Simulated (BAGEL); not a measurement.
# UHF/6-31G(d) (density fitting with qzvpp-jkfit, spherical functions) run of C3H5O (SMILES C[CH]C=O)

Aim: the electronic atomisation energy of C3H5O at UHF/6-31G* (density fitting with qzvpp-jkfit, spherical functions), from 4 runs. 

Program for the calculation: BAGEL 1.2.2.

12 further runs of the same task are left out: 12 set aside as unsound or not needed.

## Step 1: The molecule

C3H5O has 9 atoms, charge 0, and is taken as a doublet. SMILES: `C[CH]C=O`. The shape is that of a GFN2-xTB optimisation.

Bond lengths: C1–C2 1.468 Å, C2–C3 1.413 Å, C3–O4 1.227 Å, C1–H5 1.093 Å, C1–H6 1.088 Å, C1–H7 1.094 Å, C2–H8 1.081 Å, C3–H9 1.107 Å. Some angles: C1–C2–C3 123.7°, C2–C3–O4 124.8°, C1–C2–H8 118.5°, C3–C2–H8 117.7°, C2–C1–H5 110.4°, C2–C1–H6 111.7°, C2–C1–H7 110.1°, C2–C3–H9 115.1°, O4–C3–H9 120.2°, H5–C1–H6 109.5°.

## Step 2: The energy at UHF/6-31G(d) (density fitting with qzvpp-jkfit, spherical functions)

input.json reads:

```json
{ "bagel" : [

{
  "title" : "molecule",
  "basis" : "6-31gs.json",
  "df_basis" : "qzvpp-jkfit",
  "angstrom" : true,
  "geometry" : [
    { "atom" : "C", "xyz" : [      -0.509570,       1.023660,      -0.066090 ] },
    { "atom" : "C", "xyz" : [       0.249810,      -0.109880,       0.476600 ] },
    { "atom" : "C", "xyz" : [       0.501640,      -1.300310,      -0.240850 ] },
    { "atom" : "O", "xyz" : [       1.138710,      -2.255930,       0.190700 ] },
    { "atom" : "H", "xyz" : [      -1.332340,       1.287010,       0.602730 ] },
    { "atom" : "H", "xyz" : [      -0.901640,       0.806530,      -1.057020 ] },
    { "atom" : "H", "xyz" : [       0.127220,       1.911490,      -0.120920 ] },
    { "atom" : "H", "xyz" : [       0.648010,      -0.032620,       1.478600 ] },
    { "atom" : "H", "xyz" : [       0.078160,      -1.329960,      -1.263750 ] }
  ]
},

{
  "title" : "uhf",
  "nopen" : 1
},

{
  "title" : "print",
  "file" : "orbitals.molden",
  "orbitals" : true
}

]}
```

The basis set 6-31G* is read from a file made from the Basis Set Exchange's data (not shown).

Launch:

```console
$ BAGEL_NUM_THREADS=1 BAGEL input.json > input.out
```

What it wrote:

```text
* using 1 threads per process

  ===============================================================
  ===============================================================

  *** Geometry ***

  { "atom" : "C", "xyz" : [     -0.962948,      1.934437,     -0.124892 ] },
  { "atom" : "C", "xyz" : [      0.472072,     -0.207643,      0.900643 ] },
  { "atom" : "C", "xyz" : [      0.947962,     -2.457230,     -0.455141 ] },
  { "atom" : "O", "xyz" : [      2.151850,     -4.263090,      0.360371 ] },
  { "atom" : "H", "xyz" : [     -2.517758,      2.432096,      1.138995 ] },
  { "atom" : "H", "xyz" : [     -1.703853,      1.524121,     -1.997478 ] },
  { "atom" : "H", "xyz" : [      0.240411,      3.612193,     -0.228506 ] },
  { "atom" : "H", "xyz" : [      1.224561,     -0.061643,      2.794149 ] },
  { "atom" : "H", "xyz" : [      0.147701,     -2.513260,     -2.388141 ] },

  Number of auxiliary basis functions:      392

  Since a DF basis is specified, we compute 2- and 3-index integrals:
    o Being stored without compression. Storage requirement is 0.014 GB

  Number of basis functions:       66
  Number of electrons      :       31

    * METHOD: MOLECULE                             0.13

  *** Open-shell HF ***

  === Nuclear Repulsion ===
   109.1248054897

      * DIIS with orbital gradients will be used.

  === UHF iteration (6-31gs.json) ===
      0       -191.10414306          0.04609515           0.07
      1       -191.22112281          0.03642289           0.07
      2       -191.26602355          0.02822655           0.07
      3       -191.32959976          0.00205598           0.07
      4       -191.33303588          0.00112763           0.07
      5       -191.33482510          0.00087487           0.07
      6       -191.33682175          0.00063694           0.07
      7       -191.33806554          0.00045944           0.07
      8       -191.33893165          0.00013248           0.07
      9       -191.33894350          0.00005724           0.07
     10       -191.33894435          0.00002391           0.06
     11       -191.33894594          0.00001065           0.06
     12       -191.33894606          0.00000255           0.06
     13       -191.33894610          0.00000129           0.06
     14       -191.33894611          0.00000067           0.06
     15       -191.33894612          0.00000038           0.06
     16       -191.33894612          0.00000018           0.06
     17       -191.33894612          0.00000012           0.06
     18       -191.33894612          0.00000008           0.06
     19       -191.33894612          0.00000007           0.06
     20       -191.33894612          0.00000004           0.06
     21       -191.33894612          0.00000002           0.06
     22       -191.33894612          0.00000001           0.06
    * SCF iteration converged.

    * S^2 (UHF) is 0.9106

    * Permanent dipole moment:
           (    0.569806,    -1.079424,     0.155738) a.u.

    * METHOD: UHF                                  1.56

    * METHOD: PRINT                                0.01

  ===============================================================
```

Wall time 2.1 s (1 thread of Intel Xeon Platinum 8488C (Sapphire Rapids), shared host); peak memory 0.078 GiB.

## Step 3: The C atom at the same level

input.json reads:

```json
{ "bagel" : [

{
  "title" : "molecule",
  "basis" : "6-31gs.json",
  "df_basis" : "qzvpp-jkfit",
  "angstrom" : "true",
  "geometry" : [
    { "atom" : "C", "xyz" : [       0.000000,       0.000000,       0.000000 ] }
  ]
},

{
  "title" : "uhf",
  "nopen" : 2
},

{
  "title" : "print",
  "file" : "orbitals.molden",
  "orbitals" : "true"
}

]}
```

The basis set 6-31G* is read from a file made from the Basis Set Exchange's data (not shown).

Launch:

```console
$ BAGEL_NUM_THREADS=1 BAGEL input.json > input.out
```

What it wrote:

```text
* using 1 threads per process

  ===============================================================
  ===============================================================

  *** Geometry ***

  { "atom" : "C", "xyz" : [      0.000000,      0.000000,      0.000000 ] },

  Number of auxiliary basis functions:       75

  Since a DF basis is specified, we compute 2- and 3-index integrals:
    o Being stored without compression. Storage requirement is 0.000 GB

  Number of basis functions:       14
  Number of electrons      :        6

    * METHOD: MOLECULE                             0.01

  *** Open-shell HF ***

  === Nuclear Repulsion ===
     0.0000000000

      * DIIS with orbital gradients will be used.

  === UHF iteration (6-31gs.json) ===
      0        -37.66117580          0.01874557           0.00
      1        -37.67797810          0.00625814           0.00
      2        -37.68011489          0.00248107           0.00
      3        -37.68056677          0.00007728           0.00
      4        -37.68057114          0.00001903           0.00
      5        -37.68057148          0.00000256           0.00
      6        -37.68057148          0.00000067           0.00
      7        -37.68057148          0.00000000           0.00
    * SCF iteration converged.

    * S^2 (UHF) is 2.0047

    * Permanent dipole moment:
           (    0.000000,     0.000000,    -0.000000) a.u.

    * METHOD: UHF                                  0.02

    * METHOD: PRINT                                0.00

  ===============================================================
```

It took 0.38 s on 1 thread of Intel Xeon Platinum 8488C (Sapphire Rapids), shared host; peak memory 0.078 GiB.

## Step 4: The H atom

job.json reads:

```json
{ "bagel": [

{
  "title": "molecule",
  "basis": "6-31gs.json",
  "df_basis": "qzvpp-jkfit",
  "angstrom": true,
  "geometry": [
    { "atom": "H", "xyz": [       0.000000,       0.000000,       0.000000 ] }
  ]
},

{ "title": "uhf", "nopen": 1 },

{ "title": "print", "file": "orbitals.molden", "orbitals": true }

]}
```

The basis set 6-31G* is read from a file made from the Basis Set Exchange's data (not shown).

Launch:

```console
$ BAGEL_NUM_THREADS=1 BAGEL job.json > job.out
```

What it wrote:

```text
* using 1 threads per process

  ===============================================================
  ===============================================================

  *** Geometry ***

  { "atom" : "H", "xyz" : [      0.000000,      0.000000,      0.000000 ] },

  Number of auxiliary basis functions:       18

  Since a DF basis is specified, we compute 2- and 3-index integrals:
    o Being stored without compression. Storage requirement is 0.000 GB

  Number of basis functions:        2
  Number of electrons      :        1

    * METHOD: MOLECULE                             0.01

  *** Open-shell HF ***

  === Nuclear Repulsion ===
     0.0000000000

      * DIIS with orbital gradients will be used.

  === UHF iteration (6-31gs.json) ===
      0         -0.49072816          0.08996690           0.00
      1         -0.49744587          0.02923745           0.00
      2         -0.49815036          0.00947238           0.00
      3         -0.49823291          0.00000000           0.00
    * SCF iteration converged.

    * S^2 (UHF) is 0.7500

    * Permanent dipole moment:
           (    0.000000,     0.000000,     0.000000) a.u.

    * METHOD: UHF                                  0.01

    * METHOD: PRINT                                0.00

  ===============================================================
```

Run time: 0.38 s. Hardware: 1 thread of Intel Xeon Platinum 8488C (Sapphire Rapids), shared host; peak memory 0.078 GiB.

## Step 5: The O atom, same level

input.json reads:

```json
{ "bagel" : [

{
  "title" : "molecule",
  "basis" : "6-31gs.json",
  "df_basis" : "qzvpp-jkfit",
  "angstrom" : "true",
  "geometry" : [
    { "atom" : "O", "xyz" : [    0.000000,    0.000000,    0.000000 ] }
  ]
},
{ "title" : "uhf", "nopen" : 2 },
{ "title" : "print", "file" : "orbitals.molden", "orbitals" : "true" }

]}
```

The basis set 6-31G* is read from a file made from the Basis Set Exchange's data (not shown).

Run the same way, it converges to -74.78316 Eh (log not shown).

## Step 6: Summary of results

Level: UHF/6-31G* (density fitting with qzvpp-jkfit, spherical functions).

```
                     quantity          value
       molecule: total energy  -191.33895 Eh
      molecule: dipole moment         3.13 D
               molecule: ⟨S²⟩          0.911
         C atom: total energy   -37.68057 Eh
        C atom: dipole moment         0.00 D
                 C atom: ⟨S²⟩          2.005
         H atom: total energy    -0.49823 Eh
        H atom: dipole moment         0.00 D
                 H atom: ⟨S²⟩          0.750
         O atom: total energy   -74.78316 Eh
        O atom: dipole moment         0.00 D
                 O atom: ⟨S²⟩          2.006
electronic atomisation energy      27.835 eV
```

What this shows: Taking the molecule apart into free atoms costs 27.83 eV (642 kcal/mol), before zero-point energy and without spin-orbit coupling. Hartree–Fock lacks the correlation of the bonding pairs, which as a rule makes this value much too low; in minimal bases other errors can mask that. ⟨S²⟩ (molecule) is 0.91 where a pure doublet has 0.75: the reference is spin-contaminated.
